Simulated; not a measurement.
**CH₆InNO₂: geometry optimisation**

Aim: relax CH₆InNO₂ at this level.

Computed with an electronic-structure code. Level: RKS r2SCAN0-D4/def2-SVP.

**1. The starting structure**

11 atoms, charge 0, spin multiplicity 1.

Atoms are counted from 1 here; the program's logs count them from 0.

Bond lengths: C1–O2 1.406 Å, C1–H6 1.119 Å, C1–H7 1.116 Å, C1–H8 1.120 Å, O2–In3 2.034 Å, In3–N4 2.055 Å, In3–O5 2.027 Å, N4–H9 1.030 Å, N4–H10 1.030 Å, O5–H11 0.977 Å. Angles: O2–C1–H6 112.6°, O2–C1–H7 109.3°, O2–C1–H8 114.7°, H6–C1–H7 106.8°, H6–C1–H8 106.7°, H7–C1–H8 106.3°, C1–O2–In3 121.2°, O2–In3–N4 119.5°, O2–In3–O5 116.8°, N4–In3–O5 122.8°, In3–N4–H9 110.5°, In3–N4–H10 110.7°, H9–N4–H10 106.6°, In3–O5–H11 108.9°.

Geometry (Å):

```
C    -1.10537   -1.50915    0.94827
O    -0.59189   -0.20767    1.09165
In    0.51065    0.65825   -0.38242
N     1.20594    2.57590   -0.13165
O     1.15009   -0.55420   -1.87618
H    -2.14038   -1.51907    0.52347
H    -1.16315   -1.99602    1.95041
H    -0.48758   -2.18703    0.30502
H     0.51346    3.14767    0.37221
H     1.35587    3.03047   -1.04331
H     0.75236   -1.43915   -1.75747
```

**2. Relaxation**

input.yaml reads:

```yaml
crystal:
  periodic: [false, false, false]
  atoms:
    - { symbol: C, position_ang: [-1.105371, -1.509148, 0.948271] }
    - { symbol: O, position_ang: [-0.59189, -0.207673, 1.091652] }
    - { symbol: In, position_ang: [0.510645, 0.658253, -0.382419] }
    - { symbol: "N", position_ang: [1.205944, 2.575899, -0.131649] }
    - { symbol: O, position_ang: [1.150089, -0.5542, -1.876176] }
    - { symbol: H, position_ang: [-2.140378, -1.51907, 0.523467] }
    - { symbol: H, position_ang: [-1.163148, -1.996017, 1.950412] }
    - { symbol: H, position_ang: [-0.487582, -2.187028, 0.305017] }
    - { symbol: H, position_ang: [0.513462, 3.147666, 0.372212] }
    - { symbol: H, position_ang: [1.355872, 3.030474, -1.043311] }
    - { symbol: H, position_ang: [0.752358, -1.439155, -1.757475] }
basis:
  gaussian: { orbitals: def2-SVP }
hamiltonian:
  xc: { name: r2SCAN0 }
  dispersion: d4
output:
  forces: true
relax:
  f_tol: 0.003
  max_steps: 120
```

On the command line:

```
$ dft run input.yaml --threads 1 --pin off --max-ram 2560MiB --backend cpu --events-out ev --progress --plain --runs-dir out
```

Standard output:

```text
Warning: RAYON_NUM_THREADS=1 ignored (pool sized by the plan → 1); use --threads N
The last accepted step is kept in <dir> (removed where the run ends without a failure and the disk answers)
Engine: dft, aarch64-unknown-linux-gnu
Functional definition: r2SCAN0
  parameter a = 0.25
  parameter k0 = 0.174
  parameter k1 = 0.065
  parameter a1 = 4.9479
  exchange = (1 - a)*r2scan_x(k0 = k0, k1 = k1, a1 = a1) + a*exact_x
  correlation = r2scan_c
1302 factors; integrals over basis functions are off by at most 3.3e-4 eV
mean field evaluation 1: about -11870.7281 eV, gradient 8.0e1 eV
mean field evaluation 2: about -11847.9251 eV, gradient 1.3e2 eV
mean field evaluation 4: about -11883.7618 eV, gradient 5.8e0 eV
mean field evaluation 8: about -11883.8824 eV, gradient 5.1e-1 eV
mean field evaluation 16: about -11883.8830 eV, gradient 6.4e-5 eV
mean field -11883.88297122 eV, -436.7246440070 hartree, gradient 6.4e-5 eV, S^2 0.000000; 0 other end points of the search recorded, 0 dependent functions left out
the calculation of the forces begins
reference -11883.88298369 eV, -436.7246444653 hartree; 28, 28 occupied and 84, 84 virtual orbitals, 1302 factors
relax step   1: F+E_penalty+E_count = -11883.93876146 eV  Δ(F+E_penalty+E_count) = +0.000e0 eV  max|allowed force component| = 7.636e-1 eV/Å  Δτ_max = 0.0000 Å  (27 SCF iters, accepted)
these checks for a lower state are left out or cut short: starts, cluster_reference, orbital_swaps, neighbouring_geometries, increment
1302 factors; integrals over basis functions are off by at most 3.1e-4 eV
mean field -11883.96730508 eV, -436.7277432195 hartree, gradient 1.6e-5 eV, S^2 0.000000; 0 other end points of the search recorded, 0 dependent functions left out
the calculation of the forces begins
reference -11883.96731758 eV, -436.7277436786 hartree; 28, 28 occupied and 84, 84 virtual orbitals, 1302 factors
relax step   2: F+E_penalty+E_count = -11884.02365816 eV  Δ(F+E_penalty+E_count) = -8.490e-2 eV  max|allowed force component| = 2.786e-1 eV/Å  Δτ_max = 0.0514 Å  (32 SCF iters, accepted)
these checks for a lower state are left out or cut short: starts, cluster_reference, orbital_swaps, neighbouring_geometries, increment
1302 factors; integrals over basis functions are off by at most 3.0e-4 eV
mean field -11883.97795874 eV, -436.7281347339 hartree, gradient 1.4e-5 eV, S^2 0.000000; 0 other end points of the search recorded, 0 dependent functions left out
the calculation of the forces begins
reference -11883.97797125 eV, -436.7281351938 hartree; 28, 28 occupied and 84, 84 virtual orbitals, 1302 factors
relax step   3: F+E_penalty+E_count = -11884.03437135 eV  Δ(F+E_penalty+E_count) = -1.071e-2 eV  max|allowed force component| = 9.347e-2 eV/Å  Δτ_max = 0.0297 Å  (32 SCF iters, accepted)
these checks for a lower state are left out or cut short: starts, cluster_reference, orbital_swaps, neighbouring_geometries, increment
1302 factors; integrals over basis functions are off by at most 3.0e-4 eV
mean field evaluation 32: about -11883.9181 eV, gradient 2.1e0 eV
mean field -11883.97953193 eV, -436.7281925477 hartree, gradient 1.4e-5 eV, S^2 0.000000; 0 other end points of the search recorded, 0 dependent functions left out
the calculation of the forces begins
reference -11883.97954444 eV, -436.7281930075 hartree; 28, 28 occupied and 84, 84 virtual orbitals, 1302 factors
relax step   4: F+E_penalty+E_count = -11884.03600019 eV  Δ(F+E_penalty+E_count) = -1.629e-3 eV  max|allowed force component| = 1.284e-1 eV/Å  Δτ_max = 0.0258 Å  (32 SCF iters, accepted)
these checks for a lower state are left out or cut short: starts, cluster_reference, orbital_swaps, neighbouring_geometries, increment
1302 factors; integrals over basis functions are off by at most 3.0e-4 eV
mean field -11883.98037732 eV, -436.7282236155 hartree, gradient 1.4e-5 eV, S^2 0.000000; 0 other end points of the search recorded, 0 dependent functions left out
the calculation of the forces begins
reference -11883.98038984 eV, -436.7282240753 hartree; 28, 28 occupied and 84, 84 virtual orbitals, 1302 factors
relax step   5: F+E_penalty+E_count = -11884.03682285 eV  Δ(F+E_penalty+E_count) = -8.227e-4 eV  max|allowed force component| = 2.567e-2 eV/Å  Δτ_max = 0.0180 Å  (33 SCF iters, accepted)
these checks for a lower state are left out or cut short: starts, cluster_reference, orbital_swaps, neighbouring_geometries, increment
1302 factors; integrals over basis functions are off by at most 3.0e-4 eV
mean field -11883.98054533 eV, -436.7282297895 hartree, gradient 2.6e-5 eV, S^2 0.000000; 0 other end points of the search recorded, 0 dependent functions left out
the calculation of the forces begins
reference -11883.98055785 eV, -436.7282302495 hartree; 28, 28 occupied and 84, 84 virtual orbitals, 1302 factors
relax step   6: F+E_penalty+E_count = -11884.03696082 eV  Δ(F+E_penalty+E_count) = -1.380e-4 eV  max|allowed force component| = 1.222e-2 eV/Å  Δτ_max = 0.0147 Å  (25 SCF iters, accepted)
these checks for a lower state are left out or cut short: starts, cluster_reference, orbital_swaps, neighbouring_geometries, increment
1302 factors; integrals over basis functions are off by at most 3.0e-4 eV
mean field -11883.98061759 eV, -436.7282324450 hartree, gradient 2.2e-5 eV, S^2 0.000000; 0 other end points of the search recorded, 0 dependent functions left out
the calculation of the forces begins
reference -11883.98063011 eV, -436.7282329051 hartree; 28, 28 occupied and 84, 84 virtual orbitals, 1302 factors
relax step   7: F+E_penalty+E_count = -11884.03701978 eV  Δ(F+E_penalty+E_count) = -5.896e-5 eV  max|allowed force component| = 6.387e-3 eV/Å  Δτ_max = 0.0103 Å  (24 SCF iters, accepted)
these checks for a lower state are left out or cut short: starts, cluster_reference, orbital_swaps, neighbouring_geometries, increment
1302 factors; integrals over basis functions are off by at most 3.1e-4 eV
mean field -11883.98065913 eV, -436.7282339717 hartree, gradient 2.4e-5 eV, S^2 0.000000; 0 other end points of the search recorded, 0 dependent functions left out
the calculation of the forces begins
reference -11883.98067166 eV, -436.7282344319 hartree; 28, 28 occupied and 84, 84 virtual orbitals, 1302 factors
relax step   8: F+E_penalty+E_count = -11884.03705333 eV  Δ(F+E_penalty+E_count) = -3.355e-5 eV  max|allowed force component| = 4.556e-3 eV/Å  Δτ_max = 0.0095 Å  (24 SCF iters, accepted)
these checks for a lower state are left out or cut short: starts, cluster_reference, orbital_swaps, neighbouring_geometries, increment
1302 factors; integrals over basis functions are off by at most 3.1e-4 eV
mean field evaluation 64: about -11883.9279 eV, gradient 8.3e-1 eV
mean field -11883.98071618 eV, -436.7282360682 hartree, gradient 1.4e-5 eV, S^2 0.000000; 0 other end points of the search recorded, 0 dependent functions left out
the calculation of the forces begins
reference -11883.98072871 eV, -436.7282365285 hartree; 28, 28 occupied and 84, 84 virtual orbitals, 1302 factors
relax step   9: F+E_penalty+E_count = -11884.03710336 eV  Δ(F+E_penalty+E_count) = -5.003e-5 eV  max|allowed force component| = 9.095e-3 eV/Å  Δτ_max = 0.0198 Å  (33 SCF iters, accepted)
these checks for a lower state are left out or cut short: starts, cluster_reference, orbital_swaps, neighbouring_geometries, increment
1302 factors; integrals over basis functions are off by at most 3.1e-4 eV
mean field -11883.98075878 eV, -436.7282376338 hartree, gradient 1.4e-5 eV, S^2 0.000000; 0 other end points of the search recorded, 0 dependent functions left out
the calculation of the forces begins
reference -11883.98077131 eV, -436.7282380940 hartree; 28, 28 occupied and 84, 84 virtual orbitals, 1302 factors
relax step  10: F+E_penalty+E_count = -11884.03714656 eV  Δ(F+E_penalty+E_count) = -4.320e-5 eV  max|allowed force component| = 2.475e-2 eV/Å  Δτ_max = 0.0274 Å  (32 SCF iters, accepted)
these checks for a lower state are left out or cut short: starts, cluster_reference, orbital_swaps, neighbouring_geometries, increment
1302 factors; integrals over basis functions are off by at most 3.2e-4 eV
mean field -11883.98078010 eV, -436.7282384171 hartree, gradient 1.2e-5 eV, S^2 0.000000; 0 other end points of the search recorded, 0 dependent functions left out
the calculation of the forces begins
reference -11883.98079262 eV, -436.7282388774 hartree; 28, 28 occupied and 84, 84 virtual orbitals, 1302 factors
relax step  11: F+E_penalty+E_count = -11884.03717380 eV  Δ(F+E_penalty+E_count) = -2.724e-5 eV  max|allowed force component| = 2.659e-2 eV/Å  Δτ_max = 0.0111 Å  (25 SCF iters, accepted)
these checks for a lower state are left out or cut short: starts, cluster_reference, orbital_swaps, neighbouring_geometries, increment
1302 factors; integrals over basis functions are off by at most 3.2e-4 eV
mean field -11883.98081826 eV, -436.7282398197 hartree, gradient 1.1e-5 eV, S^2 0.000000; 0 other end points of the search recorded, 0 dependent functions left out
the calculation of the forces begins
reference -11883.98083078 eV, -436.7282402798 hartree; 28, 28 occupied and 84, 84 virtual orbitals, 1302 factors
relax step  12: F+E_penalty+E_count = -11884.03722218 eV  Δ(F+E_penalty+E_count) = -4.838e-5 eV  max|allowed force component| = 2.120e-2 eV/Å  Δτ_max = 0.0148 Å  (24 SCF iters, accepted)
these checks for a lower state are left out or cut short: starts, cluster_reference, orbital_swaps, neighbouring_geometries, increment
1302 factors; integrals over basis functions are off by at most 3.2e-4 eV
mean field -11883.98084131 eV, -436.7282406666 hartree, gradient 1.7e-5 eV, S^2 0.000000; 0 other end points of the search recorded, 0 dependent functions left out
the calculation of the forces begins
reference -11883.98085383 eV, -436.7282411267 hartree; 28, 28 occupied and 84, 84 virtual orbitals, 1302 factors
relax step  13: F+E_penalty+E_count = -11884.03724944 eV  Δ(F+E_penalty+E_count) = -2.726e-5 eV  max|allowed force component| = 1.564e-2 eV/Å  Δτ_max = 0.0112 Å  (25 SCF iters, accepted)
these checks for a lower state are left out or cut short: starts, cluster_reference, orbital_swaps, neighbouring_geometries, increment
1302 factors; integrals over basis functions are off by at most 3.2e-4 eV
mean field evaluation 96: about -11883.9289 eV, gradient 7.6e-1 eV
mean field -11883.98087267 eV, -436.7282418190 hartree, gradient 1.3e-5 eV, S^2 0.000000; 0 other end points of the search recorded, 0 dependent functions left out
the calculation of the forces begins
reference -11883.98088519 eV, -436.7282422790 hartree; 28, 28 occupied and 84, 84 virtual orbitals, 1302 factors
relax step  14: F+E_penalty+E_count = -11884.03728187 eV  Δ(F+E_penalty+E_count) = -3.244e-5 eV  max|allowed force component| = 1.010e-2 eV/Å  Δτ_max = 0.0204 Å  (25 SCF iters, accepted)
these checks for a lower state are left out or cut short: starts, cluster_reference, orbital_swaps, neighbouring_geometries, increment
1302 factors; integrals over basis functions are off by at most 3.2e-4 eV
mean field -11883.98089544 eV, -436.7282426560 hartree, gradient 1.3e-5 eV, S^2 0.000000; 0 other end points of the search recorded, 0 dependent functions left out
the calculation of the forces begins
reference -11883.98090796 eV, -436.7282431160 hartree; 28, 28 occupied and 84, 84 virtual orbitals, 1302 factors
relax step  15: F+E_penalty+E_count = -11884.03730249 eV  Δ(F+E_penalty+E_count) = -2.062e-5 eV  max|allowed force component| = 1.010e-2 eV/Å  Δτ_max = 0.0252 Å  (32 SCF iters, accepted)
these checks for a lower state are left out or cut short: starts, cluster_reference, orbital_swaps, neighbouring_geometries, increment
1302 factors; integrals over basis functions are off by at most 3.3e-4 eV
mean field -11883.98091256 eV, -436.7282432850 hartree, gradient 1.2e-5 eV, S^2 0.000000; 0 other end points of the search recorded, 0 dependent functions left out
the calculation of the forces begins
reference -11883.98092508 eV, -436.7282437450 hartree; 28, 28 occupied and 84, 84 virtual orbitals, 1302 factors
relax step  16: F+E_penalty+E_count = -11884.03731855 eV  Δ(F+E_penalty+E_count) = -1.606e-5 eV  max|allowed force component| = 4.422e-3 eV/Å  Δτ_max = 0.0175 Å  (25 SCF iters, accepted)
these checks for a lower state are left out or cut short: starts, cluster_reference, orbital_swaps, neighbouring_geometries, increment
1302 factors; integrals over basis functions are off by at most 3.3e-4 eV
mean field -11883.98091642 eV, -436.7282434269 hartree, gradient 1.3e-5 eV, S^2 0.000000; 0 other end points of the search recorded, 0 dependent functions left out
the calculation of the forces begins
reference -11883.98092894 eV, -436.7282438869 hartree; 28, 28 occupied and 84, 84 virtual orbitals, 1302 factors
relax step  17: F+E_penalty+E_count = -11884.03732088 eV  Δ(F+E_penalty+E_count) = -2.332e-6 eV  max|allowed force component| = 1.045e-2 eV/Å  Δτ_max = 0.0210 Å  (32 SCF iters, accepted)
these checks for a lower state are left out or cut short: starts, cluster_reference, orbital_swaps, neighbouring_geometries, increment
1302 factors; integrals over basis functions are off by at most 3.3e-4 eV
mean field -11883.98092069 eV, -436.7282435838 hartree, gradient 2.3e-5 eV, S^2 0.000000; 0 other end points of the search recorded, 0 dependent functions left out
the calculation of the forces begins
reference -11883.98093321 eV, -436.7282440438 hartree; 28, 28 occupied and 84, 84 virtual orbitals, 1302 factors
relax step  18: F+E_penalty+E_count = -11884.03732657 eV  Δ(F+E_penalty+E_count) = -5.685e-6 eV  max|allowed force component| = 4.882e-3 eV/Å  Δτ_max = 0.0060 Å  (25 SCF iters, accepted)
these checks for a lower state are left out or cut short: starts, cluster_reference, orbital_swaps, neighbouring_geometries, increment
1302 factors; integrals over basis functions are off by at most 3.3e-4 eV
mean field evaluation 128: about -11883.9308 eV, gradient 2.8e-1 eV
mean field -11883.98092217 eV, -436.7282436382 hartree, gradient 1.2e-5 eV, S^2 0.000000; 0 other end points of the search recorded, 0 dependent functions left out
the calculation of the forces begins
reference -11883.98093469 eV, -436.7282440982 hartree; 28, 28 occupied and 84, 84 virtual orbitals, 1302 factors
relax step  19: F+E_penalty+E_count = -11884.03732826 eV  Δ(F+E_penalty+E_count) = -1.689e-6 eV  max|allowed force component| = 2.471e-3 eV/Å  Δτ_max = 0.0044 Å  (24 SCF iters, accepted)
these checks for a lower state are left out or cut short: starts, cluster_reference, orbital_swaps, neighbouring_geometries, increment
1302 factors; integrals over basis functions are off by at most 3.3e-4 eV
mean field -11883.98092266 eV, -436.7282436563 hartree, gradient 1.1e-5 eV, S^2 0.000000; 0 other end points of the search recorded, 0 dependent functions left out
the calculation of the forces begins
reference -11883.98093518 eV, -436.7282441164 hartree; 28, 28 occupied and 84, 84 virtual orbitals, 1302 factors
relax step  20: F+E_penalty+E_count = -11884.03732893 eV  Δ(F+E_penalty+E_count) = -6.768e-7 eV  max|allowed force component| = 2.123e-3 eV/Å  Δτ_max = 0.0061 Å  (25 SCF iters, accepted)
1302 factors; integrals over basis functions are off by at most 3.3e-4 eV
mean field -11883.98092266 eV, -436.7282436563 hartree, gradient 1.1e-5 eV, S^2 0.000000; 1 other end points of the search recorded, 0 dependent functions left out
the calculation of the forces begins
reference -11883.98093518 eV, -436.7282441164 hartree; 28, 28 occupied and 84, 84 virtual orbitals, 1302 factors
Total energy: -11884.03734145 eV, -436.7303170085 hartree
Atom 0 at    -1.125449    -1.495679     0.940419 Å, force    -0.001135     0.001626     0.001589 eV/Å
Atom 1 at    -0.665417    -0.186758     0.989869 Å, force    -0.000672    -0.001290     0.000007 eV/Å
Atom 2 at     0.513512     0.641981    -0.379700 Å, force    -0.000176     0.000655     0.000077 eV/Å
Atom 3 at     1.127644     2.538453    -0.156471 Å, force    -0.000298     0.000594    -0.000063 eV/Å
Atom 4 at     1.177645    -0.551114    -1.821093 Å, force     0.000190    -0.000262    -0.000148 eV/Å
Atom 5 at    -2.200337    -1.539237     0.696348 Å, force     0.002123    -0.000154     0.000502 eV/Å
Atom 6 at    -0.996114    -1.985991     1.918410 Å, force    -0.000406     0.000493    -0.001487 eV/Å
Atom 7 at    -0.605948    -2.131010     0.199038 Å, force     0.000121    -0.000759    -0.000590 eV/Å
Atom 8 at     0.509477     3.142036     0.370566 Å, force     0.000291    -0.000425    -0.000045 eV/Å
Atom 9 at     1.417363     3.016130    -1.000207 Å, force     0.000009    -0.000483     0.000163 eV/Å
Atom 10 at     0.847625    -1.448810    -1.757178 Å, force    -0.000047     0.000006    -0.000006 eV/Å
Dipole moment:    -0.198178     0.083136    -0.120007 e Å
```

Run time: 2.9 min. Hardware: 1 thread of Arm Neoverse V2, shared host; peak memory 0.29 GiB.

Relaxation path:

```tsv
step	energy from step 1 (eV)	largest force component (eV/Å)
1	0.0000	0.7636
2	-0.0849	0.2786
3	-0.0956	0.0935
4	-0.0972	0.1284
5	-0.0981	0.0257
6	-0.0982	0.0122
7	-0.0983	0.0064
8	-0.0983	0.0046
9	-0.0983	0.0091
10	-0.0984	0.0248
11	-0.0984	0.0266
12	-0.0985	0.0212
13	-0.0985	0.0156
14	-0.0985	0.0101
15	-0.0985	0.0101
16	-0.0986	0.0044
17	-0.0986	0.0105
18	-0.0986	0.0049
19	-0.0986	0.0025
20	-0.0986	0.0021
```

Close pairs (by a distance rule), those that changed most:

```tsv
bond	before (Å)	after (Å)	change (Å)
In3–N4	2.055	2.006	-0.049
O2–In3	2.034	1.988	-0.046
In3–O5	2.027	1.985	-0.042
O5–H11	0.977	0.959	-0.019
C1–O2	1.406	1.388	-0.018
N4–H10	1.030	1.012	-0.018
N4–H9	1.030	1.012	-0.018
C1–H6	1.119	1.103	-0.016
```

**3. Outcome**

| quantity | value |
| --- | --- |
| energy gained | 0.0986 eV |
| root mean square move | 0.111 Å |
| dipole moment | 1.18 D |

In words: Bond lengths: C1–O2 1.388 Å, C1–H6 1.103 Å, C1–H7 1.102 Å, C1–H8 1.106 Å, O2–In3 1.988 Å, In3–N4 2.006 Å, In3–O5 1.985 Å, N4–H9 1.012 Å, N4–H10 1.012 Å, O5–H11 0.959 Å. Angles: O2–C1–H6 111.6°, O2–C1–H7 110.4°, O2–C1–H8 114.2°, H6–C1–H7 107.1°, H6–C1–H8 106.7°, H7–C1–H8 106.5°, C1–O2–In3 124.4°, O2–In3–N4 119.9°, O2–In3–O5 116.6°, N4–In3–O5 123.1°, In3–N4–H9 115.8°, In3–N4–H10 116.2°, H9–N4–H10 109.1°, In3–O5–H11 113.5°. No frequencies were computed here.
